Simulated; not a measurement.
# MoIr4: from a guess to a relaxed structure, part 3 of 3

The task: take a trial cell of MoIr4 to zero force and stress.

DFT PBE, scalar-relativistic, plane waves, PAW. Earlier steps stand in the parts before.

### Step 5. Full relaxation

The end of the coarse run is made exact in the group found at a tolerance of 0.06 Å and reduced to its primitive cell.

File input.yaml:

```yaml
crystal:
  lattice:
    - [4.670890798, 0.0, 0.0]
    - [0.0, 4.670890798, 0.0]
    - [0.0, 0.0, 4.670890798]
  atoms:
    - { symbol: Mo, position: [0.0, 0.0, 0.0], spin: 3.17 }
    - { symbol: Ir, position: [0.0, 0.5, 0.5], spin: -0.14 }
    - { symbol: Ir, position: [0.5, 0.0, 0.5], spin: -0.14 }
    - { symbol: Ir, position: [0.5, 0.5, 0.0], spin: -0.14 }
    - { symbol: Ir, position: [0.5, 0.5, 0.5] }
basis:
  ecutwfc: 420
kpoints:
  mp_grid: { grid: [8, 8, 8] }
hamiltonian:
  xc: pbe
scf:
  occupations: { method: gaussian, width: 0.1 }
output:
  forces: true
  stress: true
  eigenvalues: true
  populations: true
  write_density: true
  write_potential: true
  elf: true
  volumetric_format: npy
magnetization:
  spin_polarized: true
relax:
  adjacent_minimum: "off"
  f_tol: 0.01
  max_steps: 80
  cell: { stress_tol: 0.05 }
```

The run is started by

```sh
dft run input.yaml --threads 1 --pin off --max-ram 2560MiB --backend cpu --events-out ev --progress --plain --runs-dir out
```

Log:

```text
Warning: RAYON_NUM_THREADS=1 ignored (pool sized by the plan → 1); use --threads N
Engine: dft, aarch64-unknown-linux-gnu
Pseudopotentials: kind: paw
Pseudopotential: Mo, paw, valence charge 14, recommended cutoff 420 eV (normal), Mo.paw
Pseudopotential: Ir, paw, valence charge 17, recommended cutoff 420 eV (normal), Ir.paw
Functional definition: PBE
  parameter kappa = 0.804
  parameter beta = 0.06672455060314922
  exchange = pbe_x(kappa = kappa, mu = beta*pi^2/3)
  correlation = pbe_c(beta = beta)
Crystal: 5 atoms, lattice volume = 101.906 Å³
Basis set: ecut = 420 eV, 1935 PW (Γ), exchange–correlation on 64×64×64 points (8 copies of the dense FFT grid, shifted against one another)
Bands: 52, of which v1, the nominal top of the filled ones, is band 41 counted from 1 (40 counted from 0)
Symmetry: 48 space group operations
Space group: Pm-3m (ITA 221), of the structure as read, at distance tolerance 4.7e-5 Å
Magnetic group: BNS 221.92 (UNI 1594), of the structure as read, at distance tolerance 4.7e-5 Å
k-points: 35 of 512
Non-local potential: Mo, projectors of the file, l = 0: 3, l = 1: 2, l = 2: 2, l = 3: 1
Non-local potential: Ir, projectors of the file, l = 0: 3, l = 1: 2, l = 2: 2, l = 3: 1
PAW form: soft (Blöchl's): semilocal exchange-correlation on the pseudo side does not see the compensation charge
PAW one-centre angular grid: Mo, 590 points (default); XC on 64 Gauss nodes
PAW one-centre angular grid: Ir, 590 points (default); XC on 64 Gauss nodes
Initial density: superposition of atomic densities (chi_scale 0.1, normalization cell)
Starting moments: Σ|m| = 3.59 μB on 4 of 5 sites
Initial wavefunctions: pseudopotential atomic-orbital guess
Functional: x = pbe(κ = 0.804, μ = 0.2195149727645171), c = pbe(β = 0.06672455060314922)
SCF iter   1: F=—  HF=-52685.248784 eV  |F-HF|=—  |Δ(HF+E_count)|=         —  Δρ=2.92e-2 (↑2.92e-2 ↓2.12e-2)  dr2=5.21e0  dr2_m=5.09e-2  M=2.539 μB ∫|m|=3.304 μB  β_m=0.30  ethr=3.10e-3  ⟨swp⟩=6.0  Hψ=12523  notcnv=0  defer=2
Mixer restart at iter 1: flushing history
preconditioner: auto → Kerker (q_TF=auto, 2.631 Å⁻¹)  [metal: Δε(μ)=0.001 eV  Ē_g=5.767 eV  σ=0.100 eV  W_gap=0.01  n_scr=26 (ndim 8)  ℏωp=23.8 eV  f_vac=0.000  D(μ)=9.10/eV (n_scr^D=92)]
spin=Collinear: Kerker preconditioning applied to the charge; magnetization (m = ρ↑ − ρ↓) channel mixes plain (no charge-response kernel on spin).
SCF iter   2: F=—  HF=-52685.969688 eV  |F-HF|=—  |Δ(HF+E_count)|=   7.21e-1  Δρ=2.14e-2 (↑2.14e-2 ↓1.77e-2)  dr2=3.41e0  dr2_m=1.76e-2  M=2.572 μB ∫|m|=3.299 μB  β_m=0.65  ethr=3.10e-3  ⟨swp⟩=2.0  Hψ=4620  notcnv=0  defer=142
SCF iter   3: F=—  HF=-52686.447482 eV  |F-HF|=—  |Δ(HF+E_count)|=   4.78e-1  Δρ=7.76e-3 (↑7.76e-3 ↓5.61e-3)  dr2=1.80e-1  dr2_m=1.25e-2  M=2.751 μB ∫|m|=3.307 μB  β_m=0.68  ethr=3.10e-3  ⟨swp⟩=2.8  Hψ=6121  notcnv=0  defer=167
SCF iter   4: F=—  HF=-52686.567701 eV  |F-HF|=—  |Δ(HF+E_count)|=         —  Δρ=1.10e-2 (↑1.10e-2 ↓5.07e-3)  dr2=1.47e-1  dr2_m=4.57e-2  M=3.215 μB ∫|m|=3.589 μB  β_m=0.68  ethr=2.19e-4  ⟨swp⟩=2.1  Hψ=5132  notcnv=0  defer=164
Mixer restart at iter 4: flushing history
SCF iter   5: F=—  HF=-52686.669895 eV  |F-HF|=—  |Δ(HF+E_count)|=   1.02e-1  Δρ=4.66e-3 (↑4.66e-3 ↓2.30e-3)  dr2=5.06e-2  dr2_m=6.33e-3  M=3.257 μB ∫|m|=3.633 μB  β_m=0.84  ethr=1.79e-4  ⟨swp⟩=2.0  Hψ=5954  notcnv=0  defer=181
SCF iter   6: F=—  HF=-52686.679211 eV  |F-HF|=—  |Δ(HF+E_count)|=   9.32e-3  Δρ=1.47e-3 (↑1.47e-3 ↓1.36e-3)  dr2=1.26e-2  dr2_m=1.91e-4  M=3.305 μB ∫|m|=3.669 μB  β_m=0.78  ethr=6.17e-5  ⟨swp⟩=2.0  Hψ=6389  notcnv=0  defer=181
SCF iter   7: F=—  HF=-52686.678010 eV  |F-HF|=—  |Δ(HF+E_count)|=   1.20e-3  Δρ=1.01e-3 (↑1.01e-3 ↓4.90e-4)  dr2=1.83e-3  dr2_m=2.49e-4  M=3.283 μB ∫|m|=3.662 μB  β_m=0.87  ethr=1.54e-5  ⟨swp⟩=1.8  Hψ=4554  notcnv=0  defer=181
SCF iter   8: F=—  HF=-52686.680077 eV  |F-HF|=—  |Δ(HF+E_count)|=   2.07e-3  Δρ=2.41e-4 (↑2.41e-4 ↓1.25e-4)  dr2=2.28e-4  dr2_m=1.18e-5  M=3.280 μB ∫|m|=3.659 μB  β_m=0.93  ethr=2.23e-6  ⟨swp⟩=2.0  Hψ=5813  notcnv=0  defer=181
SCF iter   9: F=—  HF=-52686.680162 eV  |F-HF|=—  |Δ(HF+E_count)|=   8.43e-5  Δρ=3.54e-5 (↑3.54e-5 ↓3.47e-5)  dr2=8.89e-6  dr2_m=1.93e-7  M=3.282 μB ∫|m|=3.662 μB  β_m=0.97  ethr=2.78e-7  ⟨swp⟩=2.0  Hψ=5061  notcnv=0  defer=181
SCF iter  10: F=—  HF=-52686.680016 eV  |F-HF|=—  |Δ(HF+E_count)|=   1.45e-4  Δρ=9.74e-6 (↑9.74e-6 ↓8.36e-6)  dr2=4.86e-7  dr2_m=2.20e-8  M=3.283 μB ∫|m|=3.663 μB  β_m=0.98  ethr=1.08e-8  ⟨swp⟩=2.0  Hψ=4978  notcnv=0  defer=181
SCF iter  11: F=—  HF=-52686.680016 eV  |F-HF|=—  |Δ(HF+E_count)|=   4.69e-8  Δρ=3.47e-6 (↑3.47e-6 ↓2.43e-6)  dr2=5.78e-8  dr2_m=1.36e-9  M=3.283 μB ∫|m|=3.663 μB  β_m=0.99  ethr=5.92e-10  ⟨swp⟩=2.1  Hψ=4627  notcnv=0  defer=181
SCF iter  12: F=-52686.680016 eV  HF=-52686.680016 eV  |F-HF|=2.92e-8  |Δ(HF+E_count)|=   6.52e-9  Δρ=2.89e-6 (↑2.89e-6 ↓1.18e-6)  dr2=3.31e-8  dr2_m=1.54e-9  M=3.283 μB ∫|m|=3.663 μB  ethr=7.05e-11  ⟨swp⟩=10.6  Hψ=19807  notcnv=0
SCF 1 converged in 12 iterations: F = -52686.680016 eV  dr2 = 3.31e-8
relax step   1: F+E_penalty+E_count = -52686.68001642 eV  Δ(F+E_penalty+E_count) = +0.000e0 eV  max|allowed force component| = 6.143e-29 eV/Å  Δτ_max = 0.0000 Å  P = +4.206 GPa  Ω = 101.906 Å³  (12 SCF iters, dr2 threshold 1.00e-7 eV, accepted)
[... 17 lines left out ...]
relax step   2: F+E_penalty+E_count = -52686.69517500 eV  Δ(F+E_penalty+E_count) = -1.516e-2 eV  max|allowed force component| = 2.635e-29 eV/Å  Δτ_max = 0.0000 Å  P = -2.741 GPa  Ω = 106.525 Å³  energy of the carried Pulay correction = -1.536e-3 eV  (8 SCF iters, dr2 threshold 5.00e-7 eV, accepted)
[... 14 lines left out ...]
relax step   3: F+E_penalty+E_count = -52686.71293029 eV  Δ(F+E_penalty+E_count) = -1.776e-2 eV  max|allowed force component| = 1.678e-29 eV/Å  Δτ_max = 0.0000 Å  P = -0.146 GPa  Ω = 104.653 Å³  energy of the carried Pulay correction = -9.220e-4 eV  (9 SCF iters, dr2 threshold 5.00e-7 eV, accepted)
[... 13 lines left out ...]
relax step   4: F+E_penalty+E_count = -52686.71300875 eV  Δ(F+E_penalty+E_count) = -7.846e-5 eV  max|allowed force component| = 1.636e-29 eV/Å  Δτ_max = 0.0000 Å  P = -0.001 GPa  Ω = 104.554 Å³  energy of the carried Pulay correction = -8.893e-4 eV  (7 SCF iters, dr2 threshold 5.32e-8 eV, accepted)
[... 14 lines left out ...]
relax step   5: F+E_penalty+E_count = -52686.71382395 eV  Δ(F+E_penalty+E_count) = -8.152e-4 eV  max|allowed force component| = 2.940e-29 eV/Å  Δτ_max = 0.0000 Å  P = -0.010 GPa  Ω = 104.554 Å³  stress off target by 1.00e-2 GPa  SCF on the basis re-selected at this cell (its energy is not comparable with the rows above)  (10 SCF iters)
basis re-selected at this cell: Δ(F+E_penalty+E_count) = -8.152e-4 eV, ΔP = -0.009 GPa vs the last step (what re-selecting the basis moved, of the pressure what is left beyond the Pulay correction that the steps carried, after the strain that the cell walked since its last selection, with what the two solves' SCF thresholds leave and, on support functions, any second-order correction that the steps lacked; it is no measure of the basis error at this ecutwfc). This SCF's stress stands 1.00e-2 GPa from its target on what of the cell is left free (relax.cell.stress_tol is 5.00e-2 GPa) and its largest allowed force component is 2.94e-29 eV/Å (relax.f_tol is 1.00e-2 eV/Å): within both
SCF converged after 10 iterations
Magnetization: 3.3266 μB (42.6633 up, 39.3367 down)
Absolute magnetization: 3.7818 μB (∫|ρ↑−ρ↓|, with the PAW one-centre terms)
Spin contamination: 0.3985 ħ² per cell (⟨S²⟩ above its minimum at these occupations)
Per-site moments (μB) at R_I (Å): [(3.0055176389740126, 1.3741151534594203), (-0.02249505300986212, 0.9716461431423494), (-0.022495053009862275, 0.9716461431423494), (-0.022495053009861835, 0.9716461431423494), (0.04875911121050659, 0.9716461431423494)]
Free energy (F): -52686.713824 eV
Harris-Foulkes:  -52686.713824 eV  (|F-HF|=1.46e-11)
Internal energy: -52686.681030 eV  (E = F + TS)
E sigma→0 (E₀):  -52686.697427 eV
Entropy (-TS):   -0.032794 eV (-6.559 meV/atom)
Fermi energy:    15.679584 eV
--- Per-component energies (eV) ---
  E_band       = -1097.798313
  E_kinetic    = 2923.234232
  E_local      = -8418.269308  (includes V_loc(G=0)·N_el)
  E_nonlocal   = 445.302885
  E_hartree    = 3221.343571
  E_xc         = -1243.938630
  E_vxc        = -1413.580406  (∫ρ·V_xc dr)
  E_paw        = -40099.137912  (= ΣΔE_a)
  E_vpaw       = -1077.173190  (= ΣTr[D̂ρ^β])
  E_aug_tail   = 0.000294  (compensation charges beyond the density's cutoff)
  E_ewald      = -9515.216162
  E_smearing   = -0.032794  (= −TS)
  E_closure    = -0.000000  (closes the sum)
  Σ components = -52686.713824   (vs F -52686.713824, Δ=0.00e0)
--- Forces (eV/Å), atoms counted from 1 ---
  atom   1  Mo    -0.00000000     0.00000000     0.00000000
  atom   2  Ir     0.00000000     0.00000000     0.00000000
  atom   3  Ir    -0.00000000     0.00000000    -0.00000000
  atom   4  Ir    -0.00000000    -0.00000000     0.00000000
  atom   5  Ir     0.00000000    -0.00000000     0.00000000
  max |Σ_I F_I| component: 3.21e-29 eV/Å
--- Stress (GPa, compression-positive) ---
       -0.010001      -0.000000       0.000000
       -0.000000      -0.010001      -0.000000
        0.000000      -0.000000      -0.010001
  P = ⅓ Tr σ = -0.0100 GPa (-0.100 kbar)
--- Band table (eV; the first three rows and the last of 70) ---
  k-point 0 ↑: bands = ["-78.0018", "-76.1253", "-76.1253", "-76.1203", "-46.3316", "-35.3013", "-35.3013", "-35.3013", "-33.1718", "-33.1718", "-33.1718", "-32.7910", "-32.7910", "-32.7910", "-32.7886", "-32.7886", "-32.7886", "-20.4464", "-20.4464", "-20.4464", "6.8874", "8.0923", "8.0923", "8.9635", "8.9635", "8.9635", "10.7276", "11.9512", "11.9512", "13.3289", "13.3289", "13.3289", "15.0624", "15.0624", "15.0624", "15.3935", "15.3935", "15.5734", "16.1275", "16.1275", "16.1275", "16.2912", "16.2912", "16.2912", "16.8198", "16.8198", "16.8198", "17.3381", "17.3381", "21.1616", "23.1730", "23.1730"]
[... 3 lines left out ...]
--- Relaxed structure (4 steps of the walk, 4 accepted, 1 SCFs on fresh bases) ---
  F+E_penalty+E_count = -52686.71382395 eV   max|allowed force component| = 2.940e-29 eV/Å   (the final SCF, on the basis selected at the relaxed cell)
  cell:  # Å, volume = 104.5544 Å³
    - [4.711011603114422, 2.1907453117404804e-33, 1.536731601458982e-33]
    - [2.1907453117404804e-33, 4.711011603114422, 0.0]
    - [2.0503129199622446e-33, 0.0, 4.711011603114422]
  atoms:
    - { symbol: Mo, position: [-4.1232604821780723e-35, 1.0308151205370627e-35, 1.3744201607545845e-36] }
    - { symbol: Ir, position: [-3.1611663696551625e-34, 0.5, 0.5] }
    - { symbol: Ir, position: [0.5, -3.0065441015629022e-36, 0.5] }
    - { symbol: Ir, position: [0.5, 0.5, -5.497680642887099e-36] }
    - { symbol: Ir, position: [0.5, 0.5, 0.5] }
--- Löwdin populations: 5 sites ---
  site symbol       q [e]    m [muB]
     0     Mo     13.7406     3.4494
     1     Ir     16.9523    -0.0642
     2     Ir     16.9523    -0.0642
     3     Ir     16.9523    -0.0642
     4     Ir     16.7452     0.0261
  spilling = 0.008017 (of n_electrons = 82.000000)
```

It took 99 s on 1 thread of Arm Neoverse V2, shared host; peak memory 0.57 GiB.

The steps of the relaxation:

| step | energy from step 1 (eV/cell) | largest force component (eV/Å) | pressure (GPa) | volume (Å³) |
| --- | --- | --- | --- | --- |
| 1 | 0.0000 | 0.0000 | 4.21 | 101.91 |
| 2 | -0.0152 | 0.0000 | -2.74 | 106.52 |
| 3 | -0.0329 | 0.0000 | -0.15 | 104.65 |
| 4 | -0.0330 | 0.0000 | 0.00 | 104.55 |
| 5 | -0.0338 | 0.0000 | -0.01 | 104.55 |

Step 1 is the start. Step 5 repeats the geometry before it on a plane-wave basis chosen anew for that cell, so its energy need not be comparable with the rows above.

|  | before | after | change |
| --- | --- | --- | --- |
| a (Å) | 4.671 | 4.711 | +0.9 % |
| b (Å) | 4.671 | 4.711 | +0.9 % |
| c (Å) | 4.671 | 4.711 | +0.9 % |
| volume (Å³/atom) | 20.38 | 20.91 | +2.6 % |
| shortest distance (Å) | 2.335 | 2.356 | +0.9 % |
| space group (0.01 Å) | Pm-3m | Pm-3m | same |

The run keeps the 48 symmetry operations of the start, so it could not have lowered the symmetry.

Site by site:

```csv
atom,moment in the atom's sphere (μB),Löwdin electrons
Mo1,3.01,13.74
Ir2,-0.02,16.95
Ir3,-0.02,16.95
Ir4,-0.02,16.95
Ir5,0.05,16.75
```

The Löwdin counts miss 0.66 of the 82 electrons, which the atomic orbitals do not span, so they are no charges.

Density in a lattice plane of the grid's cell (edges 4.71 and 4.71 Å, at 0.000 of the third edge), which holds Mo and Ir.

Ten even steps from ' ' (0.06 e/Å³) to '@' (9.04 e/Å³):
```
##**++--..                              ..--++**
++++==::                                  ::==++
::::..                                      ..::
                                                
                                                
                      ......                    
                  ..::------::..                
                ..::++######++::..              
                ::==##@@@@@@##==::              
                ::++%%@@@@@@%%++::              
                ::==##@@@@@@##==::              
                ..::++######++::..              
                  ..::------::..                
                      ......                    
                                                
                                                
::::..                                      ..::
++++==::                                  ::==++
##**++--..                              ..--++**
**##**==..                              ..==**##
```
Columns run along the first of these edges and rows up along the second, over one cell in 24 and 20 even steps from the bottom left corner. Atoms in the plane (fractional): Mo at (1.00, 0.00), Ir at (0.50, 0.50).

ELF in the same plane.

Ten even steps from ' ' (0.09) to '@' (0.76):
```
++##@@@@##==....                  ....==##@@@@##
@@@@@@%%++::........          ........::++%%@@@@
@@%%##++--..............................--++##%%
++++==::....::::::::::::::::::::::::::....::==++
::........::--------------------------::........
........::::--------====++====--------::::......
      ..::::------++**######**++------::::..    
      ..::::----++##%%%%%%%%%%##++----::::..    
      ....::--==**%%%%##++##%%%%**==--::....    
      ....::--==##%%%%++::++%%%%##==--::....    
      ....::--==**%%%%##++##%%%%**==--::....    
      ..::::----++##%%%%%%%%%%##++----::::..    
      ..::::------++**######**++------::::..    
........::::--------====++====--------::::......
::........::--------------------------::........
++++==::....::::::::::::::::::::::::::....::==++
@@%%##++--..............................--++##%%
@@@@@@%%++::........          ........::++%%@@@@
++##@@@@##==....                  ....==##@@@@##
::++%%@@%%++::..                  ..::++%%@@%%++
```
Columns run along the first of these edges and rows up along the second, over one cell in 24 and 20 even steps from the bottom left corner. Atoms in the plane (fractional): Mo at (1.00, 0.00), Ir at (0.50, 0.50).

Both are smooth fields of the valence electrons: close to the nuclei they are not physical.

Spin density (up less down) in a lattice plane of the grid's cell (edges 4.71 and 4.71 Å, at 0.000 of the third edge), which holds Mo and Ir.

Ten even steps from ' ' (-0.08 e/Å³) to '@' (0.78 e/Å³):
```
@@%%@@%%**--::......          ......::--**%%@@%%
@@@@%%**==::::......          ......::::==**%%@@
%%##**==--::........          ........::--==**##
====--::::........              ........::::--==
::::::..........                  ..........::::
..............                      ............
..........              ..              ........
......                  ..                  ....
                                                
                ......      ......              
                                                
......                  ..                  ....
..........              ..              ........
..............                      ............
::::::..........                  ..........::::
====--::::........              ........::::--==
%%##**==--::........          ........::--==**##
@@@@%%**==::::......          ......::::==**%%@@
@@%%@@%%**--::......          ......::--**%%@@%%
@@%%@@@@##==::......          ......::==##@@@@%%
```
Columns run along the first of these edges and rows up along the second, over one cell in 24 and 20 even steps from the bottom left corner. Atoms in the plane (fractional): Mo at (1.00, 0.00), Ir at (0.50, 0.50).

### Step 6. Results

What follows sums up all 3 parts. Changes of volume or cell count from the first structure of part 1.

| quantity | value |
| --- | --- |
| symmetry at the end (tolerance 0.05 Å) | space group Pm-3m (No. 221) |
| conventional cell | a = 4.711 Å, b = 4.711 Å, c = 4.711 Å, α = 90.00°, β = 90.00°, γ = 90.00° |
| volume | 20.91 Å³/atom |
| energy over the elements | +2.12 eV/atom |
| gap on the mesh | none (metal) |
| total moment | 3.33 μB/cell |

What this shows: The space group Pm-3m (No. 221) is kept, and the volume per atom grows by 18.6 % from the first guess. With a positive formation energy it can't be a ground state. No finished test with a distortion of lower symmetry is shown, so the end may be a saddle point. The runs treat Ir without spin-orbit coupling. Other magnetic orders were not searched.
